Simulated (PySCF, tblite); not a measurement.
# C₆H₇FGeS: geometry, infrared bands and NMR shifts

What infrared bands and NMR shifts should C₆H₇FGeS (`C#C[C]1=CS[C@@H](F)[CH2][GeH2]1`) show?

The runs use tblite 0.8.0 and PySCF 2.14.0, with density-fitted response routines of our own; the level of theory stands in each step. All values are computed, except where a source is named. Atoms count from 0, in the outputs and in this text.

**1. The starting structure**

16 atoms, charge 0, multiplicity 1; geometry from: force field or distance geometry start.

Bonds of the start (Å): C0–C1 1.23, C1–C2 1.42, C2–C3 1.34, C3–S4 1.78, S4–C5 1.82, C5–F6 1.41, C5–C7 1.49, C7–Ge8 1.96, Ge8–C2 1.94, C0–H9 1.06, C3–H10 1.08, C5–H11 1.12, C7–H12 1.13, C7–H13 1.13, Ge8–H14 1.52, Ge8–H15 1.58.

**2. Optimising the geometry with GFN2-xTB**

What the job is given:

```
{"job": {"kind": "relax", "xc": "GFN2-xTB", "basis": "xTB"}, "charge": 0, "multiplicity": 1}
C      3.059700    -1.133300     1.717100
C      2.020300    -0.606200     1.332000
C      0.807700    -0.010400     0.905900
C      0.641600     1.318300     0.791300
S     -0.925500     1.968600     0.250500
C     -1.295500     1.176800    -1.341800
F     -0.298600     1.572700    -2.250100
C     -1.311800    -0.308600    -1.299900
Ge    -0.743400    -1.067000     0.418200
H      3.954900    -1.596900     2.037300
H      1.482700     1.934600     1.060900
H     -2.273100     1.541700    -1.746300
H     -2.290400    -0.765000    -1.634200
H     -0.525400    -0.670800    -2.032900
H     -0.390400    -2.539700     0.338600
H     -1.920500    -0.805900     1.442100
```

On the command line:

```console
$ OMP_NUM_THREADS=1 python probes_run.py task.json out
```

The driver reads the jobs from task.json and runs them one after another.

Output:

```text
step      E/eV     max force
  0    -712.66690    2.312
  1    -712.74311    5.254
  2    -712.88396    1.170
  3    -712.92731    0.561
  4    -712.95868    0.451
  5    -712.98232    0.431
  6    -712.99930    0.311
  7    -713.01003    0.212
  8    -713.01618    0.179
  9    -713.02074    0.172
 10    -713.02326    0.101
 11    -713.02439    0.068
 12    -713.02500    0.063
 13    -713.02553    0.067
 14    -713.02615    0.066
 15    -713.02680    0.058
 16    -713.02731    0.052
 17    -713.02764    0.046
 18    -713.02790    0.053
 19    -713.02823    0.059
 20    -713.02871    0.067
 21    -713.02930    0.066
 22    -713.02986    0.067
 23    -713.03037    0.064
 24    -713.03092    0.056
 25    -713.03155    0.081
 26    -713.03223    0.075
 27    -713.03288    0.068
 28    -713.03355    0.068
 29    -713.03425    0.063
 30    -713.03487    0.070
 31    -713.03536    0.049
 32    -713.03578    0.056
 33    -713.03628    0.060
 34    -713.03700    0.093
 35    -713.03792    0.100
 36    -713.03887    0.080
 37    -713.03980    0.079
 38    -713.04087    0.103
 39    -713.04231    0.140
 40    -713.04412    0.159
 41    -713.04614    0.157
 42    -713.04814    0.157
 43    -713.04642    0.387
 44    -713.05359    0.183
 45    -713.05665    0.106
 46    -713.06084    0.142
 47    -713.06225    0.100
 48    -713.06332    0.094
 49    -713.06435    0.060
 50    -713.06530    0.065
 51    -713.06643    0.073
 52    -713.06701    0.069
 53    -713.06791    0.055
 54    -713.06853    0.064
 55    -713.06920    0.074
 56    -713.06985    0.074
 57    -713.07066    0.071
 58    -713.07170    0.083
 59    -713.07299    0.094
 60    -713.07429    0.089
 61    -713.07529    0.085
 62    -713.07617    0.084
 63    -713.07724    0.091
 64    -713.07903    0.108
 65    -713.08133    0.129
 66    -713.08358    0.117
 67    -713.08541    0.109
 68    -713.08714    0.106
 69    -713.08909    0.128
 70    -713.09110    0.196
 71    -713.09314    0.114
 72    -713.09534    0.098
 73    -713.09789    0.097
 74    -713.09922    0.088
 75    -713.10142    0.087
 76    -713.10313    0.108
 77    -713.10538    0.141
 78    -713.10776    0.159
 79    -713.11007    0.157
 80    -713.11180    0.090
 81    -713.11335    0.136
 82    -713.11516    0.240
 83    -713.11867    0.114
 84    -713.12164    0.116
 85    -713.12470    0.132
 86    -713.11766    0.496
 87    -713.12713    0.078
 88    -713.12833    0.073
 89    -713.12957    0.319
 90    -713.13280    0.108
 91    -713.13443    0.111
 92    -713.14025    0.370
 93    -713.14644    0.204
 94    -713.15396    0.256
 95    -713.16104    0.317
 96    -713.17373    0.242
 97    -713.19448    0.285
 98    -713.20752    0.398
 99    -713.21094    0.405
100    -713.22302    0.321
101    -713.22828    0.198
102    -713.23368    0.357
103    -713.23799    0.225
104    -713.24289    0.204
105    -713.24914    0.246
106    -713.25435    0.170
107    -713.25917    0.175
108    -713.26170    0.227
109    -713.26327    0.115
110    -713.26455    0.130
111    -713.26619    0.095
112    -713.26797    0.098
113    -713.26901    0.071
114    -713.27001    0.059
115    -713.27077    0.063
116    -713.27136    0.058
117    -713.27174    0.038
118    -713.27195    0.036
119    -713.27210    0.026
120    -713.27225    0.029
121    -713.27242    0.026
122    -713.27256    0.024
123    -713.27266    0.018
124    -713.27275    0.026
125    -713.27283    0.024
126    -713.27293    0.026
127    -713.27301    0.018
128    -713.27307    0.019
129    -713.27313    0.018
130    -713.27319    0.018
131    -713.27326    0.021
132    -713.27332    0.019
133    -713.27336    0.011
134    -713.27338    0.005
```

Along the way: (not every step is listed)

```csv
step,energy from step 0 (eV),largest force (eV/Å)
0,0.0000,2.3119
1,-0.0762,5.2543
2,-0.2171,1.1703
3,-0.2604,0.5608
4,-0.2918,0.4508
5,-0.3154,0.4308
6,-0.3324,0.3112
7,-0.3431,0.2119
8,-0.3493,0.1786
20,-0.3618,0.0672
32,-0.3689,0.0562
44,-0.3867,0.1829
56,-0.4029,0.0742
68,-0.4202,0.1058
80,-0.4449,0.0898
92,-0.4733,0.3700
104,-0.5760,0.2042
116,-0.6045,0.0578
128,-0.6062,0.0187
129,-0.6062,0.0185
130,-0.6063,0.0185
131,-0.6064,0.0208
132,-0.6064,0.0187
133,-0.6065,0.0110
134,-0.6065,0.0054
```

Close pairs (by a distance rule), those that changed most:

```csv
bond,before (Å),after (Å),change (Å)
Ge8–H15,1.582,1.503,-0.079
C7–H13,1.134,1.090,-0.044
C7–H12,1.130,1.089,-0.041
C3–S4,1.781,1.745,-0.035
C0–C1,1.227,1.202,-0.025
C5–F6,1.406,1.381,-0.025
C7–Ge8,1.962,1.986,+0.023
C5–H11,1.119,1.096,-0.023
```

The final coordinates are the input of the step that follows.

**3. Infrared spectrum with GFN2-xTB**

What the job is given:

```
{"job": {"kind": "ir", "xc": "GFN2-xTB", "basis": "xTB"}, "charge": 0, "multiplicity": 1}
C      2.733472    -0.923827     2.263402
C      1.868807    -0.461440     1.567989
C      0.843428     0.034325     0.736289
C      0.711122     1.361184     0.596529
S     -0.413386     2.255208    -0.394686
C     -1.108727     1.007997    -1.531077
F     -0.078017     0.476525    -2.280534
C     -1.815736    -0.128060    -0.833467
Ge    -0.362963    -1.263756    -0.096899
H      3.491163    -1.311885     2.876334
H      1.356561     2.051712     1.124537
H     -1.740704     1.581267    -2.218793
H     -2.465577     0.266501    -0.053750
H     -2.437382    -0.663670    -1.551268
H      0.307106    -2.071928    -1.165964
H     -0.896767    -2.201210     0.949947
```

Output:

```text
mode    cm-1     km/mol
  1      47.6      1.09
  2     104.3      0.27
  3     133.9      2.54
  4     148.4      0.18
  5     194.7      8.87
  6     261.0      1.92
  7     298.1      1.27
  8     339.7      5.74
  9     359.5      0.88
 10     382.9      3.45
 11     415.4     12.21
 12     461.3     42.56
 13     482.5     22.79
 14     527.2     27.51
 15     576.6     34.56
 16     606.1     13.12
 17     636.9     16.98
 18     642.6     42.07
 19     650.4     54.74
 20     697.7     52.85
 21     784.0    108.31
 22     803.4     36.54
 23     826.9    129.72
 24     835.3    100.41
 25     915.9     98.48
 26    1052.8     25.31
 27    1085.5      7.23
 28    1107.4      3.75
 29    1173.7     27.55
 30    1219.4     34.33
 31    1240.6      4.59
 32    1260.7      6.49
 33    1440.3      5.20
 34    1565.9     96.68
 35    1978.9    253.05
 36    2039.1    404.33
 37    2234.4      6.91
 38    2926.0     22.52
 39    2973.7     27.98
 40    2997.3     14.02
 41    3040.3     13.31
 42    3393.1      8.96
```

The strongest bands and the atoms that carry them (share of the mass-weighted mode):

```csv
cm⁻¹,km/mol,atoms
650,54.7,"H9 61 %, H15 13 %"
784,108.3,"C7 25 %, H12 24 %, H13 22 %"
827,129.7,"C3 30 %, H10 17 %, H14 15 %, H15 13 %"
835,100.4,"H14 35 %, H15 35 %, C3 15 %"
916,98.5,"C5 47 %, F6 30 %, H12 18 %"
1566,96.7,"C2 51 %, C3 46 %"
1979,253.1,"H15 69 %, H14 30 %"
2039,404.3,"H14 69 %, H15 30 %"
```

**4. NMR shieldings: PBE0/pcSseg-1**

The job, as its differences from that of step 3:

```diff
@@ -1,2 +1,2 @@
-{"job": {"kind": "ir", "xc": "GFN2-xTB", "basis": "xTB"}, "charge": 0, "multiplicity": 1}
+{"job": {"kind": "nmr", "xc": "PBE0", "basis": "pcSseg-1"}, "charge": 0, "multiplicity": 1}
 C      2.733472    -0.923827     2.263402
```

Level: GIAO PBE0/pcSseg-1 NMR shielding, non-relativistic, gas phase.

Output:

```text
coarse grid: 67416 points
cycle   1  E = -2806.6325891425  dE =  7.037e-01  |g| = 1.023e+00  |ddm| = 4.236e+00
cycle   2  E = -2806.5686803947  dE =  6.391e-02  |g| = 1.158e+00  |ddm| = 1.415e+00
cycle   3  E = -2806.7390954994  dE = -1.704e-01  |g| = 1.706e-01  |ddm| = 9.057e-01
cycle   4  E = -2806.7437461932  dE = -4.651e-03  |g| = 7.488e-02  |ddm| = 1.965e-01
cycle   5  E = -2806.7447333505  dE = -9.872e-04  |g| = 1.558e-02  |ddm| = 7.333e-02
cycle   6  E = -2806.7447890585  dE = -5.571e-05  |g| = 5.655e-03  |ddm| = 2.006e-02
cycle   7  E = -2806.7447962599  dE = -7.201e-06  |g| = 1.296e-03  |ddm| = 6.104e-03
final grid: 141240 points
cycle   8  E = -2806.7447616250  dE =  3.518e-07  |g| = 1.827e-03  |ddm| = 3.948e-03
cycle   9  E = -2806.7447596304  dE =  1.995e-06  |g| = 3.303e-03  |ddm| = 4.772e-03
cycle  10  E = -2806.7447623970  dE = -2.767e-06  |g| = 5.092e-04  |ddm| = 3.137e-03
cycle  11  E = -2806.7447624561  dE = -5.914e-08  |g| = 9.841e-05  |ddm| = 4.692e-04
cycle  12  E = -2806.7447624584  dE = -2.350e-09  |g| = 1.547e-05  |ddm| = 1.008e-04
cycle  13  E = -2806.7447624585  dE = -4.820e-11  |g| = 5.308e-06  |ddm| = 1.739e-05
converged SCF energy = -2806.7447624585

GIAO shielding tensors (ppm)
atom      isotropic    diamagn.    paramagn.     s11        s22        s33       span
  0 C       97.409     258.851    -161.442     43.065     56.109    193.052    149.987
  1 C       98.875     245.720    -146.845     -6.137     -0.004    302.767    308.904
  2 C       73.118     262.188    -189.070    -21.489     66.705    174.137    195.626
  3 C       32.929     251.666    -218.737    -87.968     49.654    137.100    225.068
  4 S      369.650    1054.450    -684.800    156.827    467.228    484.896    328.069
  5 C       86.783     244.947    -158.163     45.503     78.285    136.561     91.058
  6 F      339.742     478.426    -138.684    273.510    342.561    403.154    129.643
  7 C      164.485     252.789     -88.304    139.480    166.838    187.138     47.659
  8 Ge    1513.965    2751.874   -1237.909   1443.636   1517.937   1580.322    136.685
  9 H       28.746      33.829      -5.083     24.790     25.085     36.362     11.572
 10 H       24.321      29.553      -5.232     20.922     25.119     26.923      6.000
 11 H       25.465      27.956      -2.490     23.049     23.316     30.031      6.982
 12 H       30.029      30.049      -0.019     26.115     27.403     36.570     10.454
 13 H       29.662      29.157       0.505     25.094     27.012     36.881     11.787
 14 H       27.215      28.025      -0.810     20.896     22.131     38.617     17.721
 15 H       27.654      27.896      -0.242     21.352     22.289     39.321     17.969
```

Wall time 91 s (1 thread of Arm Neoverse N1, shared host); peak memory 1.1 GiB.

Shifts follow as δ = σ(reference) − σ, with reference shieldings (ppm) from runs at the same level and on the same kind of geometry: ¹H TMS 31.72, ¹³C TMS 186.9, ¹⁹F CFCl3 170.9, ³³S CS2 504, ⁷³Ge GeMe4 1331. The references are single molecules in the gas phase, so shifts against H2O, NH3, PH3, H3PO4 or CFCl3 are not on the usual liquid scales and can be off by tens of ppm.

```csv
atoms,environment,σ (ppm),δ (ppm)
C3,alkene CH,32.9,154.0
C2,fully substituted alkene carbon,73.1,113.8
C5,sp3 CH bonded to F and S,86.8,100.1
C0,terminal alkyne carbon,97.4,89.5
C1,alkyne carbon,98.9,88.0
C7,sp3 CH2 bonded to Ge,164.5,22.4
H10,hydrogen on an alkene CH,24.32,7.40
H11,hydrogen on an sp3 CH bonded to F and S,25.47,6.25
H14,"hydrogen on a germanium bonded to 2 C, in a 6-membered ring",27.21,4.50
H15,"hydrogen on a germanium bonded to 2 C, in a 6-membered ring",27.65,4.06
H9,hydrogen on a terminal alkyne carbon,28.75,2.97
H13,hydrogen on an sp3 CH2 bonded to Ge,29.66,2.05
H12,hydrogen on an sp3 CH2 bonded to Ge,30.03,1.69
S4,sulfide sulfur,370,134
F6,fluorine on an sp3 carbon,339.7,-168.8
Ge8,"germanium bonded to 2 C, 2 H, in a 6-membered ring",1514,-183
```

The run also stored atomic charges by several schemes (e):

```csv
atoms,Mulliken,IAO,Hirshfeld,ESP fit
C0,-0.40,-0.25,-0.12,-0.35
C1,0.40,-0.02,-0.05,-0.13
C2,-0.52,-0.28,-0.10,0.04
C3,-0.17,-0.23,-0.05,-0.20
S4,0.12,0.17,0.03,-0.16
C5,0.04,0.09,0.06,0.18
F6,-0.30,-0.31,-0.09,-0.21
C7,-0.46,-0.53,-0.17,-0.47
Ge8,0.61,0.66,0.34,0.47
```

Mayer bond orders: C0–C1 2.31, C1–C2 1.13, C2–C3 1.73, C3–S4 1.09, S4–C5 1.01, C5–F6 0.86, C5–C7 0.98, C7–Ge8 0.91, Ge8–C2 0.76.

Ring of atoms C2, C3, S4, C5, C7, Ge8: NICS(0) -1.2, NICS(1) -1.5, NICS(1)zz 4.1 ppm (means of both faces).

**5. Outcome**

```
                                 quantity                                         value
strongest single infrared mode (GFN2-xTB)                         2039 cm⁻¹, 404 km/mol
             zero-point energy (GFN2-xTB)                                 64.1 kcal/mol
   ¹³C shifts against TMS (PBE0/pcSseg-1)     154.0, 113.8, 100.1, 89.5, 88.0, 22.4 ppm
    ¹H shifts against TMS (PBE0/pcSseg-1)  7.40, 6.25, 4.50, 4.06, 2.97, 2.05, 1.69 ppm
   ³³S shifts against CS2 (PBE0/pcSseg-1)                                       134 ppm
 ¹⁹F shifts against CFCl3 (PBE0/pcSseg-1)                                    -168.8 ppm
⁷³Ge shifts against GeMe4 (PBE0/pcSseg-1)                                      -183 ppm
```

**Reading.** Over 134 steps the energy fell by 0.606 eV; of the close pairs, Ge8–H15 changed most, 1.582 to 1.503 Å. No mode is imaginary among the 42: a minimum at this level. The strongest single mode, at 2039 cm⁻¹, moves mainly H14. GFN2-xTB is a fitted tight-binding method: band positions and strengths are rough. Its intensities can rank the bands wrongly. The most deshielded hydrogen is H10 (hydrogen on an alkene CH), at 7.40 ppm: olefinic region. At PBE0/pcSseg-1: The largest span, 328 ppm, is at S4, where the paramagnetic term is -685 ppm. Spin-orbit coupling is left out, which matters for shieldings and couplings at and beside the heavy atoms.
